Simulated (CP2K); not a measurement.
# GePH3F (SMILES [F][GeH][PH2]) at PM3

Aim: the energy difference between two shapes of GePH3F at PM3, from 2 runs. 

Program for the calculation: CP2K 2026.2.

3 further runs of the same task are left out: 1 that didn't finish, 2 set aside as unsound or not needed.

### Step 1. The structure to begin with

GePH3F: 6 atoms, total charge 0, spin state doublet. SMILES: `[F][GeH][PH2]`. Geometry: a GFN2-xTB relaxation, a rough one for these elements and not checked as a minimum. This is one conformer, not always the lowest.

Bond lengths: F1–Ge2 1.814 Å, Ge2–P3 2.404 Å, Ge2–H4 1.622 Å, P3–H5 1.391 Å, P3–H6 1.393 Å. Angles: F1–Ge2–P3 98.7°, F1–Ge2–H4 92.9°, P3–Ge2–H4 106.7°, Ge2–P3–H5 92.2°, Ge2–P3–H6 94.5°, H5–P3–H6 92.5°.

### Step 2. Energy and forces at PM3

File run.inp:

```
&GLOBAL
  PROJECT_NAME run
  RUN_TYPE ENERGY_FORCE
  PRINT_LEVEL MEDIUM
&END GLOBAL
&FORCE_EVAL
  METHOD Quickstep
  &DFT
    MULTIPLICITY 2
    LSD T
    &QS
      METHOD PM3
      EPS_DEFAULT 1.0E-10
      &SE
        &COULOMB
          CUTOFF [angstrom] 50
          RC_RANGE [angstrom] 0
        &END COULOMB
        &EXCHANGE
          CUTOFF [angstrom] 50
          RC_RANGE [angstrom] 0
        &END EXCHANGE
      &END SE
    &END QS
    &POISSON
      PERIODIC NONE
      POISSON_SOLVER ANALYTIC
    &END POISSON
    &SCF
      SCF_GUESS ATOMIC
      EPS_SCF 1.0E-06
      MAX_SCF 80
      ADDED_MOS 8
      &DIAGONALIZATION
        ALGORITHM STANDARD
      &END DIAGONALIZATION
      &MIXING
        METHOD DIRECT_P_MIXING
        ALPHA 0.4
      &END MIXING
    &END SCF
    &PRINT
      &MOMENTS
        PERIODIC F
        REFERENCE COM
        MAX_MOMENT 1
      &END MOMENTS
      &MO ON
        ENERGIES T
        OCCUPATION_NUMBERS T
        NDIGITS 6
        &EACH
          QS_SCF 0
        &END EACH
        ADD_LAST NUMERIC
      &END MO
      &HIRSHFELD OFF
      &END HIRSHFELD
    &END PRINT
  &END DFT
  &SUBSYS
    &CELL
      ABC 14.9 14.9 15.6
      PERIODIC NONE
    &END CELL
    &COORD
      SCALED T
      F    0.40376510   0.40260570   0.52607404
      Ge   0.48561812   0.45795940   0.45814583
      P    0.50347181   0.59407685   0.53910160
      H    0.41215235   0.47887886   0.38405801
      H    0.51055034   0.54728758   0.61594199
      H    0.59623490   0.59739430   0.52859647
    &END COORD
  &END SUBSYS
  &PRINT
    &FORCES ON
    &END FORCES
  &END PRINT
&END FORCE_EVAL
```

Run with:

```
$ OMP_NUM_THREADS=1 cp2k.psmp -i run.inp > run.out 2>&1
```

The program printed:

```text
CP2K| version string:                                       CP2K version 2026.2
[...]
 GLOBAL| Method name                                                        CP2K
[...]
 GLOBAL| Run type                                                   ENERGY_FORCE
[...]
 *** WARNING in qs_environment.F:2191 :: More ADDED_MOs requested for beta ***
 *** spin than available.                                                  ***
 *** WARNING in qs_environment.F:2210 :: More added MOs requested than     ***
 *** available. The full set of unoccupied MOs will be used. Use           ***
 *** 'ADDED_MOS -1' to always use all available MOs and to get rid of this ***
[...]
                             - Atoms:                                          6
[...]
                             - Spherical basis functions:                     15
[...]
 Number of electrons:                                                         10
[...]
     1 P_Mix/Diag. 0.40E+00    0.0     0.47528293       -22.9634748333 -2.30E+01
[...]
    33 DIIS/Diag.  0.27E-06    0.0     0.00000070       -25.5232150939 -5.37E-12
  *** SCF run converged in    33 steps ***
  Core-core repulsion energy [eV]:                            641.68273464806441
  Core Hamiltonian energy [eV]:                             -1140.97797608361907
  Two-electron integral energy [eV]:                         -390.45352347733643
  Electronic energy [eV]:                                   -1336.20473782228737
  Total energy [eV]:                                         -694.52200317422273
  Atomic reference energy [eV]:                               693.46723572405938
  Heat of formation [kcal/mol]:                               -24.32351716316967
[...]
 SE_DIPOLE| Moment [Debye]         -2.72721911      -0.48287479       0.52590842
 SE_DIPOLE| Derivative [a.u.]       0.00000000       0.00000000       0.00000000
 ENERGY| Total FORCE_EVAL ( QS ) energy [hartree]            -25.523215093926311
 FORCES| Atomic forces [hartree/bohr]
 FORCES|   Atom     x               y               z               |f|
 FORCES|      1  3.49657253E-02  5.89939108E-03 -1.94076281E-02   4.04235178E-02
 FORCES|      2 -7.47422963E-02  1.31330537E-02  2.07705327E-02   7.86784785E-02
 FORCES|      3  2.18399148E-02 -2.64008504E-02 -5.75523626E-03   3.47434818E-02
 FORCES|      4  3.23629296E-02 -3.36665575E-03  1.21340817E-02   3.47264960E-02
 FORCES|      5 -4.20981394E-03  6.61542187E-03 -7.47452433E-03   1.08330445E-02
 FORCES|      6 -1.02164595E-02  4.11963950E-03 -2.67225744E-04   1.10190238E-02
 FORCES| Sum    -4.02455846E-16  2.15105711E-16 -6.93889390E-18
 FORCES| Total atomic force                                       4.56387252E-16
[...]
```

It took 0.5 s on 1 thread of Arm Neoverse N1, shared host; peak memory 0.14 GiB.

### Step 3. The distorted shape

File gas.inp:

```
&GLOBAL
    PROJECT gas
    RUN_TYPE ENERGY_FORCE
    PRINT_LEVEL MEDIUM
&END
&FORCE_EVAL
    METHOD Quickstep
    &DFT
        MULTIPLICITY 2
        LSD T
        &QS
            METHOD PM3
            EPS_DEFAULT 1.0E-10
            &SE
                &COULOMB
                    CUTOFF [angstrom] 50
                    RC_RANGE [angstrom] 0
                &END
                &EXCHANGE
                    CUTOFF [angstrom] 50
                    RC_RANGE [angstrom] 0
                &END
            &END
        &END
        &POISSON
            PERIODIC NONE
            POISSON_SOLVER ANALYTIC
        &END
        &SCF
            SCF_GUESS ATOMIC
            EPS_SCF 1.0E-06
            MAX_SCF 80
            ADDED_MOS 8
            &DIAGONALIZATION
                ALGORITHM STANDARD
            &END
            &MIXING
                METHOD DIRECT_P_MIXING
                ALPHA 0.4
            &END
        &END
        &PRINT
            &MOMENTS
                PERIODIC F
                REFERENCE COM
                MAX_MOMENT 1
            &END
            &MO ON
                ENERGIES T
                OCCUPATION_NUMBERS T
                NDIGITS 6
                &EACH
                    QS_SCF 0
                &END
                ADD_LAST NUMERIC
            &END
            &HIRSHFELD OFF
            &END
        &END
    &END
    &SUBSYS
        &CELL
            ABC 14.8 14.8 15.6
            PERIODIC NONE
        &END
        &COORD
            SCALED T
            F    0.40433703   0.40385865   0.52714176
            Ge   0.49289878   0.46863385   0.45682189
            P    0.49451392   0.59614135   0.53967561
            H    0.40723959   0.47600730   0.38550804
            H    0.50770277   0.54613162   0.61449196
            H    0.59566297   0.59572446   0.53703131
        &END
    &END
    &PRINT
        &FORCES ON
        &END
    &END
&END
```

Run with:

```
$ OMP_NUM_THREADS=1 cp2k.psmp -i gas.inp -o gas.out
```

The program printed:

```text
CP2K| version string:                                       CP2K version 2026.2
[...]
 GLOBAL| Method name                                                        CP2K
[...]
 GLOBAL| Run type                                                   ENERGY_FORCE
[...]
 *** WARNING in qs_environment.F:2191 :: More ADDED_MOs requested for beta ***
 *** spin than available.                                                  ***
 *** WARNING in qs_environment.F:2210 :: More added MOs requested than     ***
 *** available. The full set of unoccupied MOs will be used. Use           ***
 *** 'ADDED_MOS -1' to always use all available MOs and to get rid of this ***
[...]
                             - Atoms:                                          6
[...]
                             - Spherical basis functions:                     15
[...]
 Number of electrons:                                                         10
[...]
     1 P_Mix/Diag. 0.40E+00    0.0     0.47331166       -23.0171357246 -2.30E+01
[...]
    37 DIIS/Diag.  0.31E-06    0.0     0.00000079       -25.4866484185 -3.84E-12
  *** SCF run converged in    37 steps ***
  Core-core repulsion energy [eV]:                            640.94987248849748
  Core Hamiltonian energy [eV]:                             -1142.55867486293687
  Two-electron integral energy [eV]:                         -383.83634191567603
  Electronic energy [eV]:                                   -1334.47684582077500
  Total energy [eV]:                                         -693.52697333227752
  Atomic reference energy [eV]:                               693.46723572405938
  Heat of formation [kcal/mol]:                                -1.37758208082271
[...]
 SE_DIPOLE| Moment [Debye]         -2.83171574      -0.78069682       0.97312807
 SE_DIPOLE| Derivative [a.u.]       0.00000000       0.00000000       0.00000000
 ENERGY| Total FORCE_EVAL ( QS ) energy [hartree]            -25.486648418479881
 FORCES| Atomic forces [hartree/bohr]
 FORCES|   Atom     x               y               z               |f|
 FORCES|      1  6.10393204E-02  2.56810692E-02 -3.83624172E-02   7.65309807E-02
 FORCES|      2 -1.19442344E-01 -2.97721003E-02  2.54228614E-02   1.25694762E-01
 FORCES|      3  5.10812973E-02 -1.30990879E-02  5.14622872E-03   5.29846082E-02
 FORCES|      4  4.54368437E-02  2.02990395E-03  1.71353159E-02   4.86029456E-02
 FORCES|      5 -1.00943578E-02  6.11144847E-03 -6.19992069E-03   1.33298491E-02
 FORCES|      6 -2.80207600E-02  9.04876654E-03 -3.14206803E-03   2.96127635E-02
 FORCES| Sum     1.66533454E-16  2.77555756E-17  2.49800181E-16
 FORCES| Total atomic force                                       3.01502725E-16
[...]
```

Run time: 0.5 s. Hardware: 1 thread of Arm Neoverse N1, shared host; peak memory 0.14 GiB.

### Step 4. Summary of results

Level: PM3.

| quantity | value |
| --- | --- |
| first shape: total energy | -25.52322 Eh |
| first shape: dipole moment | 2.82 D |
| first shape: HOMO energy (highest over α and β) | -9.00 eV |
| first shape: LUMO energy (lowest over α and β) | -1.69 eV |
| first shape: heat of formation at this unrelaxed shape | -24.3 kcal/mol |
| first shape: largest force on an atom | 4.046 eV/Å |
| distorted shape: total energy | -25.48665 Eh |
| distorted shape: dipole moment | 3.09 D |
| distorted shape: HOMO energy (highest over α and β) | -9.18 eV |
| distorted shape: LUMO energy (lowest over α and β) | -1.63 eV |
| distorted shape: heat of formation at this unrelaxed shape | -1.4 kcal/mol |
| distorted shape: largest force on an atom | 6.463 eV/Å |
| energy change with the atoms displaced | 0.995 eV |

What this shows: With the atoms displaced the energy rises by 1.00 eV (96.0 kJ/mol). The first shape isn't relaxed at this level, so the change isn't measured from a minimum. The largest force (first shape) is 4.05 eV/Å: the shape isn't a stationary point for this species at this level.
